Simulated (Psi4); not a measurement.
# BPH3F3 (SMILES [BH3-][P+](F)(F)F): B3LYP/6-31G(d) (Cartesian functions)

Aim: the vertical ionisation energy of BPH3F3 at B3LYP/6-31G* (Cartesian functions), from 2 runs. 

The calculation is run with Psi4 1.11.

2 further runs of the same task are left out: 2 set aside as unsound or not needed.

## (1) The structure to begin with

BPH3F3 has 8 atoms, charge 0, and is taken as a singlet. As SMILES, `[BH3-][P+](F)(F)F`. The coordinates come from a PBE0-D4/def2-TZVP relaxation.

Bond lengths: B1–P2 1.835 Å, P2–F3 1.542 Å, P2–F4 1.542 Å, P2–F5 1.542 Å, B1–H6 1.207 Å, B1–H7 1.207 Å, B1–H8 1.207 Å. Some angles: B1–P2–F3 117.7°, B1–P2–F4 117.7°, B1–P2–F5 117.7°, F3–P2–F4 100.1°, F3–P2–F5 100.1°, F4–P2–F5 100.1°, P2–B1–H6 102.9°, P2–B1–H7 102.9°, P2–B1–H8 102.9°, H6–B1–H7 115.1°.

## (2) Energy and gradient at B3LYP/6-31G(d) (Cartesian functions)

Input file calc.inp:

```
memory 2200 MB

molecule {
  0 1
  B     -0.079940     0.958130     0.502960
  P      0.055250    -0.662160    -0.347680
  F      0.301370    -1.910790     0.523410
  F     -1.155920    -1.141880    -1.173150
  F      1.178770    -0.833130    -1.390240
  H     -1.022770     0.798330     1.239980
  H     -0.266070     1.727350    -0.408780
  H      0.989320     1.064150     1.053500
  symmetry c1
  no_reorient
  no_com
}

set globals {
  basis                6-31G*
  puream               false
  e_convergence        1e-09
  d_convergence        1e-08
  scf_type             pk
  dft_radial_points    99
  dft_spherical_points 590
}

e_tot, wfn = gradient('b3lyp', return_wfn=True)
oeprop(wfn, 'QUADRUPOLE', 'WIBERG_LOWDIN_INDICES', 'MAYER_INDICES', title='B3LYP')
```

Launch:

```console
$ psi4 -n 1 calc.inp calc.out
```

calc.out, cut to the lines that bear on the results:

```text
[...]
  Running in c1 symmetry.
[...]
  Nuclear repulsion =  269.858079594122273
[...]
  Multiplicity = 1
[...]
  Nalpha       = 25
  Nbeta        = 25
[...]
    Number of basis functions: 85
[...]
   @RKS iter   1:  -667.42000050006050   -4.80387e-02   7.27805e-03 ADIIS/DIIS
[...]
   @RKS iter   9:  -667.60706659653158   -6.18456e-11   9.96463e-09 DIIS
[...]
    Orbital Energies [Eh]
    ---------------------
    Doubly Occupied:
       1A    -77.308501     2A    -24.778959     3A    -24.778956
       4A    -24.778955     5A     -6.757159     6A     -6.711546
       7A     -4.921626     8A     -4.921626     9A     -4.914475
      10A     -1.327363    11A     -1.272496    12A     -1.272495
      13A     -0.723311    14A     -0.604307    15A     -0.602341
      16A     -0.602340    17A     -0.524897    18A     -0.524897
      19A     -0.511331    20A     -0.487647    21A     -0.487646
      22A     -0.470317    23A     -0.352854    24A     -0.341062
      25A     -0.341060
[...]
  @RKS Final Energy:  -667.60706659653158
   => Energetics <=
    Nuclear Repulsion Energy =            269.8580795941222732
    One-Electron Energy =               -1459.6776188676799393
    Two-Electron Energy =                 570.6231651985725648
    DFT Exchange-Correlation Energy =     -48.4106925215464869
    Empirical Dispersion Energy =           0.0000000000000000
    VV10 Nonlocal Energy =                  0.0000000000000000
    Total Energy =                       -667.6070665965315811
[...]
  -Total Gradient:
     Atom            X                  Y                   Z
    ------   -----------------  -----------------  -----------------
       1        0.000481849768    -0.005760496681    -0.003030768394
       2        0.001595907563    -0.019111762258    -0.010030183286
       3       -0.003963366659     0.019769373343    -0.014393462699
       4        0.019721178996     0.007258985002     0.013149782501
       5       -0.018185803950     0.002285418600     0.016667649731
       6       -0.000345940245    -0.001681473807    -0.000465627747
       7        0.000039862930    -0.001208533356    -0.001299670458
       8        0.000675142005    -0.001546899173    -0.000559116813
[...]
 Multipole Moments:
 ------------------------------------------------------------------------------------
     Multipole            Electronic (a.u.)      Nuclear  (a.u.)        Total (a.u.)
 ------------------------------------------------------------------------------------
 L = 1.  Multiply by 2.5417464519 to convert [e a0] to [Debye]
 Dipole X            :         -5.7053264            5.7589593            0.0536329
 Dipole Y            :         68.3778076          -69.0205838           -0.6427762
 Dipole Z            :         35.8989622          -36.2364811           -0.3375189
 Magnitude           :                                                    0.7279812
 L = 2.  Multiply by 1.3450342976 to convert [e a0^2] to [Debye ang]
 Quadrupole XX       :       -124.4943027           98.2814498          -26.2128529
 Quadrupole XY       :         11.8907868          -11.7740232            0.1167636
[...]
```

Run time: 23 s. Hardware: 1 thread of Intel Xeon Platinum 8259CL at 2.50GHz (Skylake/Cascade Lake), shared host; peak memory 1.2 GiB.

## (3) The doublet cation: a single-point energy at UB3LYP/6-31G(d) (Cartesian functions)

Input file bf3h3p.xyz:

```xyz
8
BF3H3P
B     -0.079940     0.958130     0.502960
P      0.055250    -0.662160    -0.347680
F      0.301370    -1.910790     0.523410
F     -1.155920    -1.141880    -1.173150
F      1.178770    -0.833130    -1.390240
H     -1.022770     0.798330     1.239980
H     -0.266070     1.727350    -0.408780
H      0.989320     1.064150     1.053500
```

Input file run.py:

```python
import numpy as np
from ase.calculators.psi4 import Psi4
from ase.io import read

mol = read('bf3h3p.xyz')
calc = Psi4(atoms=mol, method='b3lyp', basis='6-31G*', memory='2200MB', num_threads=1, charge=1, multiplicity=2, label='calc', reference='uks')
calc.psi4.set_options({'puream': False, 'e_convergence': 1e-09, 'd_convergence': 1e-08, 'scf_type': 'pk', 'dft_radial_points': 99, 'dft_spherical_points': 590, 'maxiter': 100})
mol.calc = calc

print(f'energy: {mol.get_potential_energy():.6f} eV')
```

Launch:

```console
$ python run.py
```

calc.dat, cut to the lines that bear on the results:

```text
[...]
  Running in c1 symmetry.
[...]
  Nuclear repulsion =  269.858079594122216
[...]
  Multiplicity = 2
[...]
  Nalpha       = 25
  Nbeta        = 24
[...]
    Number of basis functions: 85
[...]
   @UKS iter   1:  -667.02816233786143    3.43799e-01   5.87863e-03 DIIS/ADIIS
[...]
   @UKS iter  17:  -667.15467972680597   -6.32099e-11   5.84826e-09 DIIS
[...]
   @S^2 Observed:                7.530589076E-01
[...]
    Orbital Energies [Eh]
    ---------------------
    Alpha Occupied:
       1A    -77.610254     2A    -25.023280     3A    -25.023256
       4A    -25.023146     5A     -7.051525     6A     -7.014935
       7A     -5.215161     8A     -5.215160     9A     -5.214669
      10A     -1.565707    11A     -1.509422    12A     -1.509352
      13A     -0.985744    14A     -0.867767    15A     -0.837474
      16A     -0.837434    17A     -0.768051    18A     -0.755948
      19A     -0.755942    20A     -0.718887    21A     -0.718838
      22A     -0.699036    23A     -0.651699    24A     -0.625852
      25A     -0.625574
    Alpha Virtual:
[...]
  @UKS Final Energy:  -667.15467972680597
   => Energetics <=
    Nuclear Repulsion Energy =            269.8580795941222163
    One-Electron Energy =               -1446.8290300372334514
    Two-Electron Energy =                 557.8873243845216621
    DFT Exchange-Correlation Energy =     -48.0710536682164289
    Empirical Dispersion Energy =           0.0000000000000000
    VV10 Nonlocal Energy =                  0.0000000000000000
    Total Energy =                       -667.1546797268059663
[...]
 Multipole Moments:
 ------------------------------------------------------------------------------------
     Multipole            Electronic (a.u.)      Nuclear  (a.u.)        Total (a.u.)
 ------------------------------------------------------------------------------------
 L = 1.  Multiply by 2.5417464519 to convert [e a0] to [Debye]
 Dipole X            :          0.3221575           -0.4372120           -0.1150544
 Dipole Y            :         -3.8624067            5.2400376            1.3776308
 Dipole Z            :         -2.0256812            2.7510784            0.7253972
 Magnitude           :                                                    1.5611872
[...]
```

On the terminal:

```text
energy: -18154.203528 eV
```

Run time: 43 s. Hardware: 1 thread of Intel Xeon Platinum 8259CL at 2.50GHz (Skylake/Cascade Lake), shared host; peak memory 1.2 GiB.

## (4) What came out

At B3LYP/6-31G* (Cartesian functions):

| quantity | value |
| --- | --- |
| singlet BPH3F3: total energy | -667.60707 Eh |
| singlet BPH3F3: dipole moment | 1.85 D |
| singlet BPH3F3: HOMO energy | -9.28 eV |
| singlet BPH3F3: LUMO energy | 0.29 eV |
| singlet BPH3F3: HOMO–LUMO gap | 9.57 eV |
| singlet BPH3F3: largest force on an atom | 1.275 eV/Å |
| doublet cation: total energy | -667.15468 Eh |
| doublet cation: HOMO energy (highest over α and β) | -16.50 eV |
| doublet cation: LUMO energy (lowest over α and β) | -15.00 eV |
| doublet cation: ⟨S²⟩ | 0.753 |
| vertical ionisation energy (to the doublet cation) | 12.310 eV |

What this shows: The vertical ionisation energy comes to 12.31 eV (284 kcal/mol). The largest force (singlet BPH3F3) is 1.27 eV/Å: the shape isn't a stationary point for this species at this level. The negative HOMO energy of the first species, 9.28 eV, lies 3.03 eV below that difference.
